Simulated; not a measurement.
# Ta4N: a trial structure relaxed, part 3 of 3

The task: take a trial cell of Ta4N to zero force and stress.

DFT PBE, scalar-relativistic, plane waves, PAW. Earlier steps stand in the parts before.

**5. Spin check on a coarse mesh**

input.yaml reads:

```yaml
crystal:
  lattice:
    - [4.8575748415, 0.0, 0.0]
    - [0.0, 4.8575748415, 0.0]
    - [0.0, 0.0, 4.8575748415]
  atoms:
    - { symbol: Ta, position: [0.5, 0.5, 0.5], spin: 1.0 }
    - { symbol: Ta, position: [0.0, 0.5, 0.5], spin: 1.0 }
    - { symbol: Ta, position: [0.5, 0.0, 0.5], spin: 1.0 }
    - { symbol: Ta, position: [0.5, 0.5, 0.0], spin: 1.0 }
    - { symbol: "N", position: [0.0, 0.0, 0.0] }
basis:
  ecutwfc: 420
kpoints:
  mp_grid: { grid: [4, 4, 4] }
hamiltonian:
  xc: pbe
scf:
  occupations: { method: gaussian, width: 0.1 }
  lower_state_search: "off"
output:
  forces: true
  stress: true
  eigenvalues: true
  populations: true
magnetization:
  spin_polarized: true
```

Started as:

```bash
$ dft run input.yaml --threads 1 --pin off --max-ram 2560MiB --backend cpu --events-out ev --progress --plain --runs-dir out
```

The program printed, cut to the lines that bear on the results:

```text
[...]
SCF converged after 22 iterations
Magnetization: -0.0001 μB (28.5000 up, 28.5000 down)
Absolute magnetization: 0.0001 μB (∫|ρ↑−ρ↓|, with the PAW one-centre terms)
Spin contamination: 0.0000 ħ² per cell (⟨S²⟩ above its minimum at these occupations)
[...]
       -0.000000       0.074712       0.000000
        0.000000       0.000000       0.074712
  P = ⅓ Tr σ = 0.0747 GPa (0.747 kbar)
--- Band table (eV; the first three rows and the last of 20) ---
[...]
--- Löwdin populations: 5 sites ---
  site symbol       q [e]    m [muB]
     0     Ta     13.3292     0.0000
     1     Ta     12.5965    -0.0000
     2     Ta     12.5965    -0.0000
     3     Ta     12.5965    -0.0000
     4      N      5.5886     0.0000
  spilling = 0.005134 (of n_electrons = 57.000000)
```

Wall time 11 s (1 thread of Intel Xeon Platinum 8259CL at 2.50GHz (Skylake/Cascade Lake), shared host); peak memory 0.46 GiB.

Site by site:

| atom | Löwdin electrons |
| --- | --- |
| Ta1 | 13.33 |
| Ta2 | 12.60 |
| Ta3 | 12.60 |
| Ta4 | 12.60 |
| N5 | 5.59 |

The Löwdin counts miss 0.29 of the 57 electrons, which the atomic orbitals do not span, so they are no charges.

The same cell is solved with trial moments on Ta. The largest site moment that stays is 0.00 μB and the cell's total 0.00 μB. The workflow keeps spin only above 0.25 μB on a site, so the next run goes without spin.

**6. Relaxation on the finer mesh**

The end of the coarse run is made exact in the group found at a tolerance of 0.06 Å and reduced to its primitive cell.

input.yaml reads:

```yaml
crystal:
  lattice:
    - [4.8575748415, 0.0, 0.0]
    - [0.0, 4.8575748415, 0.0]
    - [0.0, 0.0, 4.8575748415]
  atoms:
    - { symbol: Ta, position: [0.5, 0.5, 0.5] }
    - { symbol: Ta, position: [0.0, 0.5, 0.5] }
    - { symbol: Ta, position: [0.5, 0.0, 0.5] }
    - { symbol: Ta, position: [0.5, 0.5, 0.0] }
    - { symbol: "N", position: [0.0, 0.0, 0.0] }
basis:
  ecutwfc: 420
kpoints:
  mp_grid: { grid: [8, 8, 8] }
hamiltonian:
  xc: pbe
scf:
  occupations: { method: gaussian, width: 0.1 }
output:
  forces: true
  stress: true
  eigenvalues: true
  write_density: true
  write_potential: true
  elf: true
  volumetric_format: npy
relax:
  adjacent_minimum: "off"
  f_tol: 0.01
  max_steps: 80
  cell: { stress_tol: 0.05 }
```

Started as:

```bash
$ dft run input.yaml --threads 1 --pin off --max-ram 2560MiB --backend cpu --events-out ev --progress --plain --runs-dir out
```

The program printed, cut to the lines that bear on the results:

```text
Warning: RAYON_NUM_THREADS=1 ignored (pool sized by the plan → 1); use --threads N
[...]
[... 4 set-up lines as earlier in the session ...]
[...]
Crystal: 5 atoms, lattice volume = 114.619 Å³
[...]
  cell:  # Å, volume = 115.5946 Å³
    - [4.871311576489798, -5.779670624123022e-34, 0.0]
    - [-1.9278107353485515e-34, 4.871311576489798, 0.0]
    - [0.0, 0.0, 4.871311576489798]
  atoms:
    - { symbol: Ta, position: [0.5, 0.5, 0.5] }
    - { symbol: Ta, position: [-1.3628990596876671e-36, 0.5, 0.5] }
    - { symbol: Ta, position: [0.5, 5.472246224574896e-37, 0.5] }
    - { symbol: Ta, position: [0.5, 0.5, 3.0974978634919887e-38] }
    - { symbol: N, position: [4.212597093492087e-36, -2.150179766505916e-36, 3.0974978628909946e-38] }
```

Wall time 33 s (1 thread of Intel Xeon Platinum 8259CL at 2.50GHz (Skylake/Cascade Lake), shared host); peak memory 0.49 GiB.

Relaxation path:

```csv
step,energy from step 1 (eV/cell),largest force component (eV/Å),pressure (GPa),volume (Å³)
1,0.0000,0.0000,0.87,114.62
2,-0.0001,0.0000,-0.61,116.29
3,-0.0020,0.0000,-0.01,115.59
4,-0.0026,0.0000,0.00,115.59
```

Step 1 is the start. Step 4 repeats the geometry before it on a plane-wave basis chosen anew for that cell, so its energy need not be comparable with the rows above.

|  | before | after | change |
| --- | --- | --- | --- |
| a (Å) | 4.858 | 4.871 | +0.3 % |
| b (Å) | 4.858 | 4.871 | +0.3 % |
| c (Å) | 4.858 | 4.871 | +0.3 % |
| volume (Å³/atom) | 22.92 | 23.12 | +0.9 % |
| shortest distance (Å) | 2.429 | 2.436 | +0.3 % |
| space group (0.01 Å) | Pm-3m | Pm-3m | same |

Forces and stress were held to the start's 48 operations: a distortion of lower symmetry was not tested.

Density in a lattice plane of the grid's cell (edges 4.87 and 4.87 Å, at 0.000 of the third edge), which holds Ta and N.

Ten even steps from '0' (0.05 e/Å³) to '9' (4.32 e/Å³):
```
774210000000000000001247
442100000000000000000124
111000000000000000000011
000000000000000000000000
000000000000000000000000
000000000001110000000000
000000000134543100000000
000000001369996310000000
000000012699999621000000
000000013799899731000000
000000012699999621000000
000000001369996310000000
000000000134543100000000
000000000001110000000000
000000000000000000000000
000000000000000000000000
111000000000000000000011
442100000000000000000124
774210000000000000001247
876310000000000000001367
```
Columns run along the first of these edges and rows up along the second, over one cell in 24 and 20 even steps from the bottom left corner. Atoms in the plane (fractional): Ta at (0.50, 0.50), N at (0.00, 0.00).

ELF in the same plane.

Ten even steps from '0' (0.06) to '9' (0.83):
```
469996311111111111369996
999975211112221111257999
999753111112221111135799
776431111111111111113467
433211100001110000111233
111111000023432000011111
111111001367876310011111
111111013688888631011111
112211126874247862111221
112221137862026873112221
112211126874247862111221
111111013688888631011111
111111001367876310011111
111111000023432000011111
433211100001110000111233
776431111111111111113467
999753111112221111135799
999975211112221111257999
469996311111111111369996
038997411111111111479983
```
Columns run along the first of these edges and rows up along the second, over one cell in 24 and 20 even steps from the bottom left corner. Atoms in the plane (fractional): Ta at (0.50, 0.50), N at (0.00, 0.00).

Both are smooth fields of the valence electrons: close to the nuclei they are not physical.

Maxima of ELF outside the ion cores: 0.84 in the shell around N, 0.6 Å from N; 0.56 between the atoms, 1.7 Å from Ta.

**7. What came out**

The summary covers parts 1 to 3. Changes of volume or cell count from the first structure of part 1.

| quantity | value |
| --- | --- |
| symmetry at the end (tolerance 0.05 Å) | space group Pm-3m (No. 221) |
| conventional cell | a = 4.871 Å, b = 4.871 Å, c = 4.871 Å, α = 90.00°, β = 90.00°, γ = 90.00° |
| volume | 23.12 Å³/atom |
| energy over the elements (uncorrected; H, N, O, F and Cl as molecules) | +2.81 eV/atom |
| gap on the mesh | none (metal) |

In words: The space group Pm-3m (No. 221) is kept, and the volume per atom grows by 60.1 % from the first guess. With a positive formation energy it can't be a ground state. No finished test with a distortion of lower symmetry is shown, so the end may be a saddle point. Spin-orbit coupling is left out for Ta. A spin-polarised run here lost its starting moments, which speaks against magnetism, though one start doesn't rule it out. Other magnetic orders were not searched.
